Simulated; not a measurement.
# Alloy of AlN and ScN (18 of 48 Al sites exchanged), 96 atoms, part 2 of 2

PAW.

## Step 3: HSE06 on the final geometry

The input, in.yaml:

```yaml
crystal:
  lattice:
    - [9.806845, 0.000000, 0.000000]
    - [0.000000, 11.522820, 0.000000]
    - [0.000000, 0.000000, 9.859562]
  atoms:
    - { symbol: Al, position: [0.163037, 0.078458, 0.246376] }
    - { symbol: Al, position: [0.159380, 0.077207, 0.746244] }
    - { symbol: Al, position: [0.998480, 0.327282, 0.243716] }
    - { symbol: Al, position: [0.500409, 0.072450, 0.246062] }
    - { symbol: Al, position: [0.504579, 0.076845, 0.746107] }
    - { symbol: Al, position: [0.159324, 0.587913, 0.245446] }
    - { symbol: Al, position: [0.999466, 0.841718, 0.242934] }
    - { symbol: Al, position: [0.996015, 0.840537, 0.748873] }
    - { symbol: Al, position: [0.836126, 0.077090, 0.247060] }
    - { symbol: Al, position: [0.835142, 0.075156, 0.745574] }
    - { symbol: Al, position: [0.329364, 0.846653, 0.249584] }
    - { symbol: Al, position: [0.839374, 0.590590, 0.241867] }
    - { symbol: Al, position: [0.672223, 0.845638, 0.243222] }
    - { symbol: Al, position: [0.671912, 0.843211, 0.748475] }
    - { symbol: Al, position: [0.998554, 0.157305, 0.493797] }
    - { symbol: Al, position: [0.997663, 0.163851, 0.998707] }
    - { symbol: Al, position: [0.333102, 0.151804, 0.495222] }
    - { symbol: Al, position: [0.329353, 0.152627, 0.996450] }
    - { symbol: Al, position: [0.156189, 0.414576, 0.007938] }
    - { symbol: Al, position: [0.997200, 0.670466, 0.004099] }
    - { symbol: Al, position: [0.667618, 0.154503, 0.494909] }
    - { symbol: Al, position: [0.671411, 0.153887, 0.997492] }
    - { symbol: Al, position: [0.159572, 0.928012, 0.495128] }
    - { symbol: Al, position: [0.162285, 0.922541, 0.997566] }
    - { symbol: Al, position: [0.839427, 0.418987, 0.008242] }
    - { symbol: Al, position: [0.675061, 0.679311, 0.005178] }
    - { symbol: Al, position: [0.506010, 0.926799, 0.495413] }
    - { symbol: Al, position: [0.501827, 0.921381, 0.997381] }
    - { symbol: Al, position: [0.834322, 0.925736, 0.497336] }
    - { symbol: Al, position: [0.836509, 0.918852, 0.995951] }
    - { symbol: Sc, position: [0.997352, 0.324914, 0.744788] }
    - { symbol: Sc, position: [0.328641, 0.317955, 0.229778] }
    - { symbol: Sc, position: [0.326642, 0.316397, 0.745574] }
    - { symbol: Sc, position: [0.161110, 0.581817, 0.741326] }
    - { symbol: Sc, position: [0.671649, 0.318797, 0.230305] }
    - { symbol: Sc, position: [0.674660, 0.320371, 0.746303] }
    - { symbol: Sc, position: [0.503042, 0.588372, 0.231505] }
    - { symbol: Sc, position: [0.504706, 0.590496, 0.744815] }
    - { symbol: Sc, position: [0.332005, 0.848033, 0.733878] }
    - { symbol: Sc, position: [0.833024, 0.589967, 0.746366] }
    - { symbol: Sc, position: [0.165436, 0.409290, 0.476945] }
    - { symbol: Sc, position: [0.998966, 0.682082, 0.484061] }
    - { symbol: Sc, position: [0.499641, 0.408444, 0.490620] }
    - { symbol: Sc, position: [0.500239, 0.414687, 0.985938] }
    - { symbol: Sc, position: [0.331451, 0.677406, 0.479983] }
    - { symbol: Sc, position: [0.324480, 0.679889, 0.996446] }
    - { symbol: Sc, position: [0.833413, 0.414271, 0.477387] }
    - { symbol: Sc, position: [0.668550, 0.682246, 0.481961] }
    - { symbol: N, position: [0.998901, 0.163967, 0.191301] }
    - { symbol: N, position: [0.996989, 0.152144, 0.687394] }
    - { symbol: N, position: [0.332840, 0.141244, 0.187141] }
    - { symbol: N, position: [0.332199, 0.141029, 0.689961] }
    - { symbol: N, position: [0.154362, 0.422952, 0.204428] }
    - { symbol: N, position: [0.165347, 0.410886, 0.687047] }
    - { symbol: N, position: [0.000954, 0.676878, 0.199504] }
    - { symbol: N, position: [0.998803, 0.684937, 0.693660] }
    - { symbol: N, position: [0.667572, 0.142002, 0.188065] }
    - { symbol: N, position: [0.669880, 0.148149, 0.688794] }
    - { symbol: N, position: [0.499891, 0.413474, 0.196167] }
    - { symbol: N, position: [0.499747, 0.411846, 0.716404] }
    - { symbol: N, position: [0.319189, 0.682059, 0.210956] }
    - { symbol: N, position: [0.330868, 0.674231, 0.697755] }
    - { symbol: N, position: [0.162934, 0.919864, 0.190278] }
    - { symbol: N, position: [0.147641, 0.924091, 0.686975] }
    - { symbol: N, position: [0.844513, 0.425106, 0.203575] }
    - { symbol: N, position: [0.833552, 0.419680, 0.688601] }
    - { symbol: N, position: [0.682697, 0.683599, 0.199723] }
    - { symbol: N, position: [0.669116, 0.687476, 0.692723] }
    - { symbol: N, position: [0.499958, 0.913389, 0.190296] }
    - { symbol: N, position: [0.517279, 0.923212, 0.687399] }
    - { symbol: N, position: [0.837983, 0.920122, 0.186802] }
    - { symbol: N, position: [0.834666, 0.917911, 0.692044] }
    - { symbol: N, position: [0.164439, 0.083575, 0.438074] }
    - { symbol: N, position: [0.159483, 0.082049, 0.940234] }
    - { symbol: N, position: [0.997577, 0.312088, 0.435735] }
    - { symbol: N, position: [0.996729, 0.329970, 0.958996] }
    - { symbol: N, position: [0.500851, 0.082111, 0.438250] }
    - { symbol: N, position: [0.502164, 0.082807, 0.939655] }
    - { symbol: N, position: [0.334796, 0.309632, 0.444794] }
    - { symbol: N, position: [0.315493, 0.319905, 0.964978] }
    - { symbol: N, position: [0.163197, 0.583965, 0.439017] }
    - { symbol: N, position: [0.152369, 0.575716, 0.956564] }
    - { symbol: N, position: [0.997914, 0.855852, 0.433527] }
    - { symbol: N, position: [0.000569, 0.833421, 0.944874] }
    - { symbol: N, position: [0.834098, 0.081778, 0.439325] }
    - { symbol: N, position: [0.837308, 0.079216, 0.939443] }
    - { symbol: N, position: [0.666115, 0.312171, 0.444698] }
    - { symbol: N, position: [0.683445, 0.320911, 0.965702] }
    - { symbol: N, position: [0.501532, 0.582251, 0.444354] }
    - { symbol: N, position: [0.510281, 0.596048, 0.965687] }
    - { symbol: N, position: [0.332391, 0.857801, 0.446549] }
    - { symbol: N, position: [0.331341, 0.853537, 0.944787] }
    - { symbol: N, position: [0.834092, 0.587845, 0.434623] }
    - { symbol: N, position: [0.832969, 0.585207, 0.962081] }
    - { symbol: N, position: [0.669706, 0.857134, 0.433921] }
    - { symbol: N, position: [0.669706, 0.839732, 0.944371] }
kpoints:
  mp_grid: { grid: [1, 1, 1] }
hamiltonian:
  xc: hse06
scf:
  occupations: { method: fermi_dirac, width: 0.01 }
output:
  forces: true
  eigenvalues: true
  populations: true
  eigenstates: { kpoints: [[0, 0, 0]], e_range: [-6.0, 6.0], localisation: true }
```

Only the run's report was kept, not its log:

```tsv
item	value
plane waves	21803
k points	1
bands	360
electrons	528
SCF iterations	19
outer exchange loops	2
free energy (eV)	-73155.9901
E at zero smearing (eV)	-73155.9901
Fermi energy (eV)	9.405
largest force (eV/Å)	0.247 on atom 92
```

It took 7.1 min on 7 threads, shared host; peak memory 7.4 GiB.

At the Γ point alone the filled levels end at 7.328 eV and the empty ones begin at 11.482 eV, a spacing of 4.15 eV.

The states next to the gap (eigenstates.tsv), from the top filled level:

```tsv
level (eV)	spin	filling	atoms sharing it	main element	its share	largest atom
-0.35	both	2.00	34.3	N	0.83	–
-0.34	both	2.00	43.5	N	0.84	–
-0.32	both	2.00	15.8	N	0.83	N70 (0.16)
-0.31	both	2.00	38.5	N	0.84	–
0.00	both	2.00	42.7	N	0.86	–
4.15	both	0.00	23.2	Sc	0.63	Sc44 (0.11)
4.22	both	0.00	21.3	Sc	0.63	Sc44 (0.13)
4.47	both	0.00	27.8	Sc	0.66	–
```

On these atoms HSE06 leaves forces up to 0.25 eV/Å (on N92), as they were relaxed at another level of theory (and may have been on other k points).

## Step 4: Summary of results

The summary covers parts 1 to 2. Changes of volume or cell count from the first structure of part 1.

```
             level                     time   k points  top filled to lowest empty (eV)
PBEsol, relaxation     77 s (7 CPU threads)  (½, ½, ½)                             3.37
             HSE06  7.1 min (7 CPU threads)          Γ                             4.15
```

```
     quantity                                                                       value
   relaxation                                           9 recorded steps, 12.60 eV gained
largest shift                                               0.33 Å (N95 and others alike)
 relaxed cell  a = 9.807 Å, b = 11.523 Å, c = 9.860 Å, α = 90.00°, β = 90.00°, γ = 90.00°
   mean bonds                                                    Al–N 1.917, N–Sc 2.069 Å
```

**What this shows.** The relaxation lowers the energy by 12.60 eV; the largest shift is 0.33 Å (N95 and others alike), while the volume changes by +0.9 %. The mean lengths of the listed bonds run from Al–N 1.92 Å to N–Sc 2.07 Å. The relaxation ran on other k points, so part of any difference from the later rows can come from the mesh. With one k point the spacing samples only the states that fold onto it, so it can exceed the gap over the zone.
